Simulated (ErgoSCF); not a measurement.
# SbF2 (SMILES [F][Sb][F]) at UKT1/STO-3G, part 2 of 2

ErgoSCF 3.8. Earlier steps stand in the parts before.

### 3 The singlet cation

File run.inp:

```
set_nthreads(1)
tmpdir = "."
scf.force_unrestricted = 1
basis = "STO-3G"
scf.output_mulliken_pop = 1
scf.use_diagonalization = 1
charge = 1
XC.type = "GC2"
scf.max_number_of_iterations = 80
molecule_inline
F     -1.66528335     2.17220239    -0.69173425
Sb    -0.76807918    -1.51238561    -0.57853965
F      2.43336254    -0.65981677     1.27027390
EOF
run "KT1"
```

The basis set STO-3G is read from a file made from the Basis Set Exchange's data (not shown).

Launch:

```bash
$ ergo run.inp
```

Log:

```text
INMA ERGO version 3.8
INMA reading input from file run.inp
INMA  force_unrestricted := 1
INMA  basis := STO-3G
INMA Basis really set to STO-3G
INMA  output_mulliken_pop := 1
INMA  use_diagonalization := 1
INMA  charge := 1
INMA  type := GC2
INMA  max_number_of_iterations := 80
INMA F (charge=9.0) -1.665283 2.172202 -0.691734
INMA Sb (charge=51.0) -0.768079 -1.512386 -0.578540
INMA F (charge=9.0) 2.433363 -0.659817 1.270274
INMA running KT1
INDF      This is a DFT calculation of type: KT1
INDF Weighted mixed functional:
INDF                       VWN:    1.00000
INDF                        KT:   -0.00600
INDF                    Slater:    1.00000
INMA Running KT1
INSC SCF_general constructor, number of basis functions: 37
INSC Min internuclear distance:      3.79394 a.u.  =      2.00767 Angstrom
INSC Max internuclear distance:      5.35432 a.u.  =      2.83338 Angstrom
INSC Euclidean norm of overlap matrix =          1.72715644651  (acc 1.49e-08)
INSC Euclidean norm of invCholFactor after truncation =          1.71760210960
INSC Beginning of SCF cycle 1
INDF Grid for charge 9: 42 radial points, 8100 total, r=21.435897
INDF Grid for charge 51: 57 radial points, 22206 total, r=23.592827
INDF Generating GC2 grid Radint = 5e-09 AngInt: [ 6 29 ]
INDF Grid pruned from 38406 to 36446 grid points.
INDF Electrons:  68.0000088   1e-07:  U-xc energy -177.291719 (serial)
INSC nuclearEnergy, energy_2el, energy = 257.091832, 2425.165124, -6744.408633
INSC Energy   1 =      -6744.40863342979
INSC maxabs FDS-SDF (alpha) is      310
INSC maxabs FDS-SDF (beta ) is      310
INDE E_HOMO =         -0.33893955556
INDE E_LUMO =         -0.32539419049
INDE E_HOMO =         -0.33893955556
INDE E_LUMO =         -0.32539419049
INSC <S2>_exact =   0.000, <S2> =         -0.00000000000
INSC Beginning of SCF cycle 2
INDF Electrons:  68.0000129   2e-07:  U-xc energy -195.318466 (serial)
INSC nuclearEnergy, energy_2el, energy = 257.091832, 2699.160147, -6456.885677
INSC Energy   2 =      -6456.88567702164
INSC maxabs FDS-SDF (alpha) is    0.365
INSC maxabs FDS-SDF (beta ) is    0.365
INSC using DIIS to get combined Fock matrix, number of iters used for DIIS:  2
INDE E_HOMO =         -0.33484262772
INDE E_LUMO =         -0.02200135784
INDE E_HOMO =         -0.33484262772
INDE E_LUMO =         -0.02200135784
INSC <S2>_exact =   0.000, <S2> =         -0.00000000000
INSC Beginning of SCF cycle 3
INDF Electrons:  68.0000128   2e-07:  U-xc energy -198.010208 (serial)
INSC nuclearEnergy, energy_2el, energy = 257.091832, 2682.671113, -6457.949480
INSC Energy   3 =      -6457.94947962470  ( diff     -1.063802603063777 )
INSC maxabs FDS-SDF (alpha) is    0.165
INSC maxabs FDS-SDF (beta ) is    0.165
INSC using DIIS to get combined Fock matrix, number of iters used for DIIS:  3
INDE E_HOMO =         -0.20154876351
INDE E_LUMO =         -0.18345084512
INDE E_HOMO =         -0.20154876351
INDE E_LUMO =         -0.18345084512
INSC <S2>_exact =   0.000, <S2> =          0.00000000000
INSC Beginning of SCF cycle 4
INDF Electrons:  68.0000125   2e-07:  U-xc energy -195.615712 (serial)
INSC nuclearEnergy, energy_2el, energy = 257.091832, 2692.916839, -6458.224283
INSC Energy   4 =      -6458.22428339769  ( diff     -0.274803772986161 )
INSC maxabs FDS-SDF (alpha) is    0.366
INSC maxabs FDS-SDF (beta ) is    0.366
INSC using DIIS to get combined Fock matrix, number of iters used for DIIS:  4
INDE E_HOMO =         -0.04705426496
INDE E_LUMO =         -0.04049860475
INDE E_HOMO =         -0.04705426496
INDE E_LUMO =         -0.04049860475
INSC <S2>_exact =   0.000, <S2> =          0.00000000000
INSC Beginning of SCF cycle 5
INDF Electrons:  68.0000128   2e-07:  U-xc energy -195.348717 (serial)
INSC nuclearEnergy, energy_2el, energy = 257.091832, 2697.726671, -6457.091070
INSC Energy   5 =      -6457.09106967242  ( diff      1.133213725272981 )
INSC maxabs FDS-SDF (alpha) is    0.354
INSC maxabs FDS-SDF (beta ) is    0.354
INSC restarting DIIS because energy did not improve.
INSC mixing best Fock matrix so far with next one, stepLength =   0.400000
INDE E_HOMO =         -0.43519517034
INDE E_LUMO =         -0.27962276303
INDE E_HOMO =         -0.43519517034
INDE E_LUMO =         -0.27962276303
INSC <S2>_exact =   0.000, <S2> =          0.00000000000
INSC Beginning of SCF cycle 6
INDF Electrons:  68.0000123   2e-07:  U-xc energy -197.436043 (serial)
INSC nuclearEnergy, energy_2el, energy = 257.091832, 2680.187102, -6459.251801
INSC Energy   6 =      -6459.25180104114  ( diff     -1.027517643453393 )
INSC maxabs FDS-SDF (alpha) is    0.179
INSC maxabs FDS-SDF (beta ) is    0.179
INSC mixing best Fock matrix so far with next one, stepLength =   0.400000
INSC increased steplength by factor 1.1, stepLength =   0.440000
INDE E_HOMO =         -0.37669861619
INDE E_LUMO =         -0.31361438814
INDE E_HOMO =         -0.37669861619
INDE E_LUMO =         -0.31361438814
INSC <S2>_exact =   0.000, <S2> =          0.00000000000
INSC Beginning of SCF cycle 7
INDF Electrons:  68.0000123   2e-07:  U-xc energy -196.374205 (serial)
INSC nuclearEnergy, energy_2el, energy = 257.091832, 2685.825619, -6459.561623
INSC Energy   7 =      -6459.56162250407  ( diff     -0.309821462924447 )
INSC maxabs FDS-SDF (alpha) is    0.108
INSC maxabs FDS-SDF (beta ) is    0.108
INSC mixing best Fock matrix so far with next one, stepLength =   0.440000
INSC increased steplength by factor 1.1, stepLength =   0.484000
INDE E_HOMO =         -0.45069154220
INDE E_LUMO =         -0.32948222144
INDE E_HOMO =         -0.45069154220
INDE E_LUMO =         -0.32948222144
INSC <S2>_exact =   0.000, <S2> =         -0.00000000000
INSC Beginning of SCF cycle 8
INDF Electrons:  68.0000123   2e-07:  U-xc energy -197.091435 (serial)
INSC nuclearEnergy, energy_2el, energy = 257.091832, 2681.758322, -6459.553313
INSC Energy   8 =      -6459.55331307951  ( diff      0.008309424560139 )
INSC maxabs FDS-SDF (alpha) is    0.105
INSC maxabs FDS-SDF (beta ) is    0.105
INSC restarting DIIS because energy did not improve.
INSC changing stepLength from   0.484000 to   0.242000
INSC mixing best Fock matrix so far with next one, stepLength =   0.242000
INDE E_HOMO =         -0.42989363886
INDE E_LUMO =         -0.32858564094
INDE E_HOMO =         -0.42989363886
INDE E_LUMO =         -0.32858564094
INSC <S2>_exact =   0.000, <S2> =         -0.00000000000
INSC Beginning of SCF cycle 9
INDF Electrons:  68.0000123   2e-07:  U-xc energy -196.820998 (serial)
INSC nuclearEnergy, energy_2el, energy = 257.091832, 2683.041621, -6459.661859
INSC Energy   9 =      -6459.66185925302  ( diff     -0.100236748952739 )
INSC maxabs FDS-SDF (alpha) is   0.0292
INSC maxabs FDS-SDF (beta ) is   0.0292
INSC mixing best Fock matrix so far with next one, stepLength =   0.242000
INSC increased steplength by factor 1.1, stepLength =   0.266200
INDE E_HOMO =         -0.42013894971
INDE E_LUMO =         -0.33257545355
INDE E_HOMO =         -0.42013894971
INDE E_LUMO =         -0.33257545355
INSC <S2>_exact =   0.000, <S2> =         -0.00000000000
INSC Beginning of SCF cycle 10
INDF Electrons:  68.0000123   2e-07:  U-xc energy -196.694489 (serial)
INSC nuclearEnergy, energy_2el, energy = 257.091832, 2683.817170, -6459.671739
INSC Energy  10 =      -6459.67173925835  ( diff     -0.009880005327432 )
INSC maxabs FDS-SDF (alpha) is  0.00654
INSC maxabs FDS-SDF (beta ) is  0.00654
INSC mixing best Fock matrix so far with next one, stepLength =   0.266200
INSC increased steplength by factor 1.1, stepLength =   0.292820
INDE E_HOMO =         -0.42552891062
INDE E_LUMO =         -0.33671928369
INDE E_HOMO =         -0.42552891062
INDE E_LUMO =         -0.33671928369
INSC <S2>_exact =   0.000, <S2> =          0.00000000000
[... 12 further cycles ...]
INSC Beginning of SCF cycle 23
INDF Electrons:  68.0000123   2e-07:  U-xc energy -196.712247 (serial)
INSC nuclearEnergy, energy_2el, energy = 257.091832, 2683.821372, -6459.672576
INSC Energy  23 =      -6459.67257625057  ( diff      0.000000400335011 )
INSC maxabs FDS-SDF (alpha) is 0.000329
INSC maxabs FDS-SDF (beta ) is 0.000329
INSC restarting DIIS because energy did not improve.
INSC changing stepLength from   0.285312 to   0.142656
INSC mixing best Fock matrix so far with next one, stepLength =   0.142656
INDE E_HOMO =         -0.43095933425
INDE E_LUMO =         -0.34538553391
INDE E_HOMO =         -0.43095933425
INDE E_LUMO =         -0.34538553391
INSC <S2>_exact =   0.000, <S2> =         -0.00000000000
INSC Beginning of SCF cycle 24
INDF Electrons:  68.0000123   2e-07:  U-xc energy -196.712256 (serial)
INSC nuclearEnergy, energy_2el, energy = 257.091832, 2683.820871, -6459.672578
INSC Energy  24 =      -6459.67257765346  ( diff     -0.000001002559657 )
INSC maxabs FDS-SDF (alpha) is 6.81e-05
INSC maxabs FDS-SDF (beta ) is 6.81e-05
INSC mixing best Fock matrix so far with next one, stepLength =   0.142656
INSC increased steplength by factor 1.1, stepLength =   0.156921
INDE E_HOMO =         -0.43102480756
INDE E_LUMO =         -0.34547184490
INDE E_HOMO =         -0.43102480756
INDE E_LUMO =         -0.34547184490
INSC <S2>_exact =   0.000, <S2> =          0.00000000000
INSC Beginning of SCF cycle 25
INDF Electrons:  68.0000123   2e-07:  U-xc energy -196.712249 (serial)
INSC nuclearEnergy, energy_2el, energy = 257.091832, 2683.821271, -6459.672578
INSC Energy  25 =      -6459.67257773721  ( diff     -0.000000083747182 )
INSC maxabs FDS-SDF (alpha) is  5.8e-05
INSC maxabs FDS-SDF (beta ) is  5.8e-05
INSC mixing best Fock matrix so far with next one, stepLength =   0.156921
INSC increased steplength by factor 1.1, stepLength =   0.172614
INDE E_HOMO =         -0.43108628249
INDE E_LUMO =         -0.34555253763
INDE E_HOMO =         -0.43108628249
INDE E_LUMO =         -0.34555253763
INSC <S2>_exact =   0.000, <S2> =         -0.00000000000
INSC Beginning of SCF cycle 26
INDF Electrons:  68.0000123   2e-07:  U-xc energy -196.712244 (serial)
INSC nuclearEnergy, energy_2el, energy = 257.091832, 2683.821625, -6459.672578
INSC Energy  26 =      -6459.67257778617  ( diff     -0.000000048961738 )
INSC maxabs FDS-SDF (alpha) is 4.49e-05
INSC maxabs FDS-SDF (beta ) is 4.49e-05
INSC mixing best Fock matrix so far with next one, stepLength =   0.172614
INSC increased steplength by factor 1.1, stepLength =   0.189875
INDE E_HOMO =         -0.43114301796
INDE E_LUMO =         -0.34562667541
INDE E_HOMO =         -0.43114301796
INDE E_LUMO =         -0.34562667541
INSC <S2>_exact =   0.000, <S2> =         -0.00000000000
INSC Beginning of SCF cycle 27
INDF Electrons:  68.0000123   2e-07:  U-xc energy -196.712239 (serial)
INSC nuclearEnergy, energy_2el, energy = 257.091832, 2683.821931, -6459.672578
INSC Energy  27 =      -6459.67257782014  ( diff     -0.000000033968718 )
INSC maxabs FDS-SDF (alpha) is 3.45e-05
INSC maxabs FDS-SDF (beta ) is 3.45e-05
INSC mixing best Fock matrix so far with next one, stepLength =   0.189875
INSC increased steplength by factor 1.1, stepLength =   0.208862
INDE E_HOMO =         -0.43119438223
INDE E_LUMO =         -0.34569348025
INDE E_HOMO =         -0.43119438223
INDE E_LUMO =         -0.34569348025
INSC <S2>_exact =   0.000, <S2> =          0.00000000000
INSC Beginning of SCF cycle 28
INDF Electrons:  68.0000123   2e-07:  U-xc energy -196.712234 (serial)
INSC nuclearEnergy, energy_2el, energy = 257.091832, 2683.822189, -6459.672578
INSC Energy  28 =      -6459.67257784276  ( diff     -0.000000022615495 )
INSC maxabs FDS-SDF (alpha) is 2.65e-05
INSC maxabs FDS-SDF (beta ) is 2.65e-05
INSC using DIIS to get combined Fock matrix, number of iters used for DIIS:  1
INDE E_HOMO =         -0.43141230561
INDE E_LUMO =         -0.34597550329
INDE E_HOMO =         -0.43141230561
INDE E_LUMO =         -0.34597550329
INSC <S2>_exact =   0.000, <S2> =          0.00000000000
INSC Beginning of SCF cycle 29
INDF Electrons:  68.0000123   2e-07:  U-xc energy -196.712217 (serial)
INSC nuclearEnergy, energy_2el, energy = 257.091832, 2683.823196, -6459.672578
INSC Energy  29 =      -6459.67257787211  ( diff     -0.000000029357579 )
INSC maxabs FDS-SDF (alpha) is 9.68e-06
INSC maxabs FDS-SDF (beta ) is 9.68e-06
INSC using DIIS to get combined Fock matrix, number of iters used for DIIS:  2
INDE E_HOMO =         -0.43140833307
INDE E_LUMO =         -0.34596584840
INDE E_HOMO =         -0.43140833307
INDE E_LUMO =         -0.34596584840
INSC <S2>_exact =   0.000, <S2> =         -0.00000000000
INSC Beginning of SCF cycle 30
INDF Electrons:  68.0000123   2e-07:  U-xc energy -196.712222 (serial)
INSC nuclearEnergy, energy_2el, energy = 257.091832, 2683.822900, -6459.672578
INSC Energy  30 =      -6459.67257787326  ( diff     -0.000000001146873 )
INSC maxabs FDS-SDF (alpha) is 1.01e-05
INSC maxabs FDS-SDF (beta ) is 1.01e-05
INSC using DIIS to get combined Fock matrix, number of iters used for DIIS:  3
INDE E_HOMO =         -0.43140835822
INDE E_LUMO =         -0.34596592085
INDE E_HOMO =         -0.43140835822
INDE E_LUMO =         -0.34596592085
INSC <S2>_exact =   0.000, <S2> =          0.00000000000
INSC Beginning of SCF cycle 31
INDF Electrons:  68.0000123   2e-07:  U-xc energy -196.712222 (serial)
INSC nuclearEnergy, energy_2el, energy = 257.091832, 2683.822904, -6459.672578
INSC Energy  31 =      -6459.67257787423  ( diff     -0.000000000971340 )
INSC maxabs FDS-SDF (alpha) is 4.31e-06
INSC maxabs FDS-SDF (beta ) is 4.31e-06
INSC using DIIS to get combined Fock matrix, number of iters used for DIIS:  4
INDE E_HOMO =         -0.43140850824
INDE E_LUMO =         -0.34596633470
INDE E_HOMO =         -0.43140850824
INDE E_LUMO =         -0.34596633470
INSC <S2>_exact =   0.000, <S2> =          0.00000000000
INSC Beginning of SCF cycle 32
INDF Electrons:  68.0000123   2e-07:  U-xc energy -196.712221 (serial)
INSC nuclearEnergy, energy_2el, energy = 257.091832, 2683.822922, -6459.672578
INSC Energy  32 =      -6459.67257787445  ( diff     -0.000000000216460 )
INSC maxabs FDS-SDF (alpha) is 6.78e-09
INSC maxabs FDS-SDF (beta ) is 6.78e-09
RESC CONVERGED after  32 iterations.
RESC FINAL ENERGY:      -6459.67257787445
RESC FINAL <S2> =          0.00000000000
TISC Main SCF loop took      6.97 usr cpu s       0.09 sys cpu s       7.05 wall s
INSC SCF: dipole_moment_x [atomic units] =      -0.48137624
INSC SCF: dipole_moment_y [atomic units] =      -0.94783905
INSC SCF: dipole_moment_z [atomic units] =      -0.36258556
INSC Sum of Mulliken charges (electrons):      68.0000000
INSC Mulliken charge of atom 0 =       0.0034964
INSC Mulliken charge of atom 1 =       0.9930048
INSC Mulliken charge of atom 2 =       0.0034988
INSC Sum of Mulliken atomic charges:       1.0000000
INSC Mulliken spin density of atom 0 =       0.0000000
INSC Mulliken spin density of atom 1 =       0.0000000
INSC Mulliken spin density of atom 2 =       0.0000000
INSC Sum of Mulliken atomic spin densities:       0.0000000
```

It took 7.8 s on 1 thread of Arm Neoverse V2, shared host; peak memory 0.26 GiB.

### 4 What came out

This closing draws on all 2 parts.

At UKT1/STO-3G:

| quantity | value |
| --- | --- |
| doublet SbF2: total energy | -6459.86750 Eh |
| doublet SbF2: dipole moment | 0.13 D |
| doublet SbF2: ⟨S²⟩ | 0.750 |
| singlet cation: total energy | -6459.67258 Eh |
| vertical ionisation energy (to the singlet cation) | 5.304 eV |

Removing an electron at fixed nuclei costs 5.30 eV (512 kJ/mol). Only the singlet of the ionised species was computed; a triplet could lie lower. In a minimal basis such a difference can be off by several eV, whatever the method. Mulliken charges (doublet SbF2) run from -0.13 on F1 to +0.27 on Sb2. Relativity is left out (doublet SbF2) although the molecule holds a heavy atom. Relativity is left out (singlet cation) although the molecule holds a heavy atom.
